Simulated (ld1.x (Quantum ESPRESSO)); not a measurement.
**La: generating and testing a PAW potential**

Task: generate the file, and judge it by its errors in other configurations, its logarithmic derivatives, its ghosts and its cutoff.

The numbers are computed with ld1.x (Quantum ESPRESSO) 7.5 (PBE, scalar-relativistic, spin-unpolarised reference atom).

## (1) The atom and the settings

Typed settings, in words:

* element: lanthanum (La, Z = 57)
* type: PAW
* frozen core: [Kr] 4d10
* valence charge: 11
* reference configuration: 4f0 5s2 5p6 5d1 6s2 6p0
* partial waves: 5s (bound): rcut 2.10, rcutus 2.60 bohr; 6s (bound): rcut 2.10, rcutus 2.60 bohr; 5p (bound): rcut 3.10, rcutus 3.75 bohr; 6p (bound, empty): rcut 3.10, rcutus 3.75 bohr; 5d (bound): rcut 2.55, rcutus 3.25 bohr; 5d channel at 0.1 Ry: rcut 2.55, rcutus 3.25 bohr; 4f (bound, empty): rcut 1.30, rcutus 1.50 bohr; 4f channel at 0.8 Ry: rcut 1.30, rcutus 1.50 bohr
* local potential: all-electron potential smoothed inside 1.30 bohr (lloc = -1)
* core correction: Bessel-smoothed model core inside 1.30 bohr
* augmentation charge: PSQ, inside the norm-conserving radii

The outer shells as boxes (Hund's rule for the drawing; the calculation is spin-unpolarised):

```
[Kr] core
4d [↑↓][↑↓][↑↓][↑↓][↑↓]
4f [  ][  ][  ][  ][  ][  ][  ]
5s [↑↓]
5p [↑↓][↑↓][↑↓]
5d [↑ ][  ][  ][  ][  ]
6s [↑↓]
6p [  ][  ][  ]
```

An earlier all-electron run gives the scale for the radii.

All-electron outer shells of the reference configuration (PBE, scalar-relativistic, ld1.x):

| shell | level (eV) | outermost node (bohr) | outermost maximum (bohr) |
| --- | --- | --- | --- |
| 4p | -200.00 | 0.34 | 0.63 |
| 4d | -103.85 | 0.32 | 0.68 |
| 5s | -38.92 | 0.77 | 1.41 |
| 5p | -22.40 | 0.83 | 1.58 |
| 4f | -4.35 | – | 0.75 |
| 6s | -3.68 | 1.86 | 3.84 |
| 5d | -3.09 | 0.95 | 2.21 |
| 6p | -1.35 | 2.21 | 4.93 |

## (2) Generating the potential

La.in reads:

```
 &input
   title='La', zed=57., rel=1, dft='PBE', iswitch=3,
   config='[Xe] 4f0 5d1 6s2 6p0',
   nld=4, rlderiv=4.05, eminld=-5.0, emaxld=5.0, deld=0.02
 /
 &inputp
   pseudotype=3, lpaw=.true., tm=.true., lloc=-1, rcloc=1.30,
   nlcc=.true., new_core_ps=.true., rcore=1.30,
   which_augfun='PSQ', rmatch_augfun_nc=.true.,
   file_pseudopw='La.UPF', file_wfcaegen='ae.wfc', file_wfcncgen='nc.wfc', file_beta='beta', file_chi='chi', file_wfcusgen='us.wfc'
 /
8
5S  1  0   2.00   0.00  2.10  2.60  0.0
6S  2  0   2.00   0.00  2.10  2.60  0.0
5P  2  1   6.00   0.00  3.10  3.75  0.0
6P  3  1   0.00   0.00  3.10  3.75  0.0
5D  3  2   1.00   0.00  2.55  3.25  0.0
5D  3  2   0.00   0.10  2.55  3.25  0.0
4F  4  3   0.00   0.00  1.30  1.50  0.0
4F  4  3   0.00   0.80  1.30  1.50  0.0
 &test
   configts(1)='4f0 5s2 5p6 5d1 6s2 6p0'
 /
```

Launch:

```bash
ld1.x < La.in > La.out
```

Output in La.out (without the banner and most projector matrices):

```text
     Program LD1 v.7.5
     --------------------------- All-electron run ----------------------------

     La
     scalar relativistic calculation

     atomic number is 57.00
     dft =PBE   lsd =0 sic =0 latt =0  beta=0.20 tr2=1.0E-14
     Exchange-correlation= PBE
                           (   1   4   3   4   0   0   0)
     mesh =1253 r(mesh) = 100.17801 a.u. xmin = -7.00 dx = 0.01250
     1 Ry =  13.60569312 eV, c = 137.03599908

     n l     nl                  e(Ry)          e(Ha)          e(eV)
     1 0     1S 1( 2.00)     -2848.2624     -1424.1312    -38752.5841
     2 0     2S 1( 2.00)      -453.4136      -226.7068     -6169.0067
     2 1     2P 1( 6.00)      -406.3601      -203.1801     -5528.8112
     3 0     3S 1( 2.00)       -96.9800       -48.4900     -1319.4804
     3 1     3P 1( 6.00)       -81.9569       -40.9784     -1115.0800
     4 0     4S 1( 2.00)       -19.5843        -9.7922      -266.4581
     4 1     4P 1( 6.00)       -14.6996        -7.3498      -199.9978
     3 2     3D 1(10.00)       -60.3798       -30.1899      -821.5086
     5 0     5S 1( 2.00)        -2.8608        -1.4304       -38.9238
     5 1     5P 1( 6.00)        -1.6464        -0.8232       -22.4001
     4 2     4D 1(10.00)        -7.6327        -3.8164      -103.8486
     4 3     4F 1( 0.00)        -0.3194        -0.1597        -4.3451
     5 2     5D 1( 1.00)        -0.2271        -0.1136        -3.0902
     6 0     6S 1( 2.00)        -0.2704        -0.1352        -3.6794
     6 1     6P 1( 0.00)        -0.0994        -0.0497        -1.3518

     final scf error:  7.1E-15 reached in  24 iterations

     Etot =  -16986.577802 Ry,   -8493.288901 Ha, -231114.164786 eV

     Ekin =   17968.644727 Ry,    8984.322364 Ha,  244475.865997 eV
     Encl =  -41108.807198 Ry,  -20554.403599 Ha, -559313.815392 eV
     Eh   =    6559.768131 Ry,    3279.884065 Ha,   89250.192145 eV
     Exc  =    -406.183462 Ry,    -203.091731 Ha,   -5526.407536 eV

     normalization and overlap integrals

     s(1S/1S) =  1.000000  <r> =   0.0251  <r2> =    0.0009  r(max) =   0.0161
     s(2S/2S) =  1.000000  <r> =   0.1074  <r2> =    0.0136  r(max) =   0.0914
     s(2P/2P) =  1.000000  <r> =   0.0942  <r2> =    0.0108  r(max) =   0.0729
     s(3S/3S) =  1.000000  <r> =   0.2852  <r2> =    0.0929  r(max) =   0.2610
     s(3P/3P) =  1.000000  <r> =   0.2832  <r2> =    0.0930  r(max) =   0.2546
     s(4S/4S) =  1.000000  <r> =   0.6542  <r2> =    0.4827  r(max) =   0.6108
     s(4P/4P) =  1.000000  <r> =   0.6931  <r2> =    0.5459  r(max) =   0.6341
     s(3D/3D) =  1.000000  <r> =   0.2600  <r2> =    0.0797  r(max) =   0.2111
     s(5S/5S) =  1.000000  <r> =   1.5570  <r2> =    2.7222  r(max) =   1.4112
     s(5P/5P) =  1.000000  <r> =   1.8039  <r2> =    3.6867  r(max) =   1.5792
     s(4D/4D) =  1.000000  <r> =   0.7675  <r2> =    0.6831  r(max) =   0.6750
     s(4F/4F) =  1.000000  <r> =   1.1808  <r2> =    1.8762  r(max) =   0.7460
     s(5D/5D) =  1.000000  <r> =   3.0007  <r2> =   10.8668  r(max) =   2.2132
     s(6S/6S) =  1.000000  <r> =   4.4227  <r2> =   22.1303  r(max) =   3.8361
     s(6P/6P) =  1.000000  <r> =   5.9851  <r2> =   41.0268  r(max) =   4.9256

     ------------------------ End of All-electron run ------------------------

     --------------------- Generating PAW atomic setup --------------------

      Generating local potential from pseudized AE potential:
      Matching radius rcloc =   1.3000

      Local pseudo, rcloc= 1.293 Estimated cut-off energy=    14.64 Ry

      Computing core charge for nlcc:

       r > 1.31 : true rho core
      Core charge pseudized with two Bessel functions
      Integrated core pseudo-charge :  14.40
      Wfc-us  5S rcutus= 2.604  Estimated cut-off energy=     8.27 Ry
      Wfc-us  6S rcutus= 2.604  Estimated cut-off energy=    16.73 Ry
      Wfc-us  5P rcutus= 3.788  Estimated cut-off energy=     6.27 Ry
      Wfc-us  6P rcutus= 3.788  Estimated cut-off energy=    11.74 Ry
      Wfc-us  5D rcutus= 3.261  Estimated cut-off energy=    10.82 Ry
      Wfc-us  5D rcutus= 3.261  Estimated cut-off energy=    12.57 Ry
      Wfc-us  4F rcutus= 1.502  Estimated cut-off energy=    69.74 Ry
      Wfc-us  4F rcutus= 1.502  Estimated cut-off energy=    86.09 Ry

     Required augmentation: PSQ   radius:    3.750000

     Q pseudized with Bessel functions
     Expected ecutrho=     361.4869 due to l1=  2   l2=  3

     Estimated PAW energy = -457.874084 Ryd

     The PAW screened D coefficients
    12.29953     7.46916     0.00000     0.00000     0.00000     0.00000
     0.00000     0.00000
     7.46916     4.36285     0.00000     0.00000     0.00000     0.00000
     0.00000     0.00000
     0.00000     0.00000    -0.81843     1.43938     0.00000     0.00000
     0.00000     0.00000
     0.00000     0.00000     1.43938     2.90139     0.00000     0.00000
     0.00000     0.00000
     0.00000     0.00000     0.00000     0.00000     0.16883     0.13652
     0.00000     0.00000
     0.00000     0.00000     0.00000     0.00000     0.13652     0.11061
     0.00000     0.00000
     0.00000     0.00000     0.00000     0.00000     0.00000     0.00000
    -1.42548    -0.75073
     0.00000     0.00000     0.00000     0.00000     0.00000     0.00000
    -0.75073    -0.37481

     The PAW descreened D coefficients (US)
     2.54179    -0.88701     0.00000     0.00000     0.00000     0.00000
     0.00000     0.00000
    -0.88701    -0.38991     0.00000     0.00000     0.00000     0.00000
     0.00000     0.00000
     0.00000     0.00000     5.22302     0.64698     0.00000     0.00000
     0.00000     0.00000
     0.00000     0.00000     0.64698    -5.10313     0.00000     0.00000
     0.00000     0.00000
     0.00000     0.00000     0.00000     0.00000     0.05671     0.28054
     0.00000     0.00000
     0.00000     0.00000     0.00000     0.00000     0.28054     0.28441
     0.00000     0.00000
     0.00000     0.00000     0.00000     0.00000     0.00000     0.00000
     7.80452     5.83706
     0.00000     0.00000     0.00000     0.00000     0.00000     0.00000
     5.83706     4.07024

     ------------------- End of pseudopotential generation -------------------

     [... the all-electron block is printed once more ...]


     Computing logarithmic derivative in   4.05811
     Computing logarithmic derivative in   4.05811
     Computing the partial wave expansion
     R is outside the sphere for l=    0 j= 0.00
     R is outside the sphere for l=    0 j= 0.00
     R is outside the sphere for l=    1 j= 0.00
     R is outside the sphere for l=    1 j= 0.00
     R is outside the sphere for l=    2 j= 0.00
     R is outside the sphere for l=    2 j= 0.00
     R is outside the sphere for l=    3 j= 0.00
     R is outside the sphere for l=    3 j= 0.00

     ---------------------- Testing the pseudopotential ----------------------

     La
     scalar relativistic calculation

     atomic number is 57.00   valence charge is 11.00
     dft = SLA  PW   PBX  PBC   lsd =0 sic =0 latt =0  beta=0.20 tr2=1.0E-14
     mesh =1253 r(mesh) = 100.17801 xmin = -7.00 dx = 0.01250

     n l     nl             e AE (Ry)        e PS (Ry)    De AE-PS (Ry)
     4 3     4F   1( 0.00)       -0.31936       -0.31927       -0.00009
     1 0     5S   1( 2.00)       -2.86085       -2.86081       -0.00004
     2 1     5P   1( 6.00)       -1.64638       -1.64635       -0.00002
     3 2     5D   1( 1.00)       -0.22713       -0.22712       -0.00001
     2 0     6S   1( 2.00)       -0.27043       -0.27042       -0.00000
     3 1     6P   1( 0.00)       -0.09935       -0.09935       -0.00001

     eps = 2.2E-15  iter =  6

     Etot =  -16986.577802 Ry,   -8493.288901 Ha, -231114.164786 eV
     Etotps =  -457.874083 Ry,    -228.937041 Ha,   -6229.694257 eV

     Ekin =     107.414077 Ry,      53.707039 Ha,    1461.442969 eV
     Encl =    -208.352043 Ry,    -104.176021 Ha,   -2834.773952 eV
     Ehrt =      49.247661 Ry,      24.623830 Ha,     670.048559 eV
     Ecxc =    -406.183778 Ry,    -203.091889 Ha,   -5526.411834 eV
     (Ecc =     -32.152859 Ry,     -16.076430 Ha,    -437.461937 eV)

     ---------------------- End of pseudopotential test ----------------------
```

It took 3.9 s on 1 thread of Intel Xeon Platinum 8488C, shared host. (Generation and the later configuration tests together.)

Partial waves on a coarse radial grid (AE all-electron, PS pseudo):

```
r (bohr)    6p AE    6p PS    5d AE   5d PS
   0.188   0.0752   0.0321   0.1684  0.0014
   0.375  -0.0467   0.1225  -0.1196  0.0107
   0.562  -0.1144   0.2563  -0.2756  0.0344
   0.750  -0.0366   0.4122  -0.1950  0.0763
   0.938   0.0749   0.5641  -0.0125  0.1367
   1.125   0.1562   0.6868   0.1775  0.2119
   1.312   0.1931   0.7621   0.3379  0.2962
   1.500   0.1905   0.7786   0.4590  0.3820
   1.688   0.1586   0.7336   0.5410  0.4609
   1.875   0.1086   0.6352   0.5899  0.5252
   2.062   0.0489   0.4973   0.6134  0.5708
   2.250  -0.0146   0.3370   0.6182  0.5959
   2.438  -0.0775   0.1738   0.6098  0.6015
   2.625  -0.1368   0.0246   0.5927  0.5914
   2.812  -0.1916  -0.1012   0.5701  0.5707
   3.000  -0.2414  -0.1994   0.5441  0.5445
   3.188  -0.2856  -0.2709   0.5165  0.5165
   3.375  -0.3241  -0.3209   0.4884  0.4884
   3.562  -0.3571  -0.3569   0.4605  0.4605
   3.750  -0.3852  -0.3852   0.4327  0.4327
   3.938  -0.4082  -0.4082   0.4057  0.4057
   4.125  -0.4263  -0.4263   0.3796  0.3796
   4.312  -0.4401  -0.4401   0.3544  0.3544
   4.500  -0.4499  -0.4499   0.3300  0.3300
   4.688  -0.4560  -0.4560   0.3068  0.3068
   4.875  -0.4587  -0.4587   0.2847  0.2847
```

(Continued in part 2 of 2.)
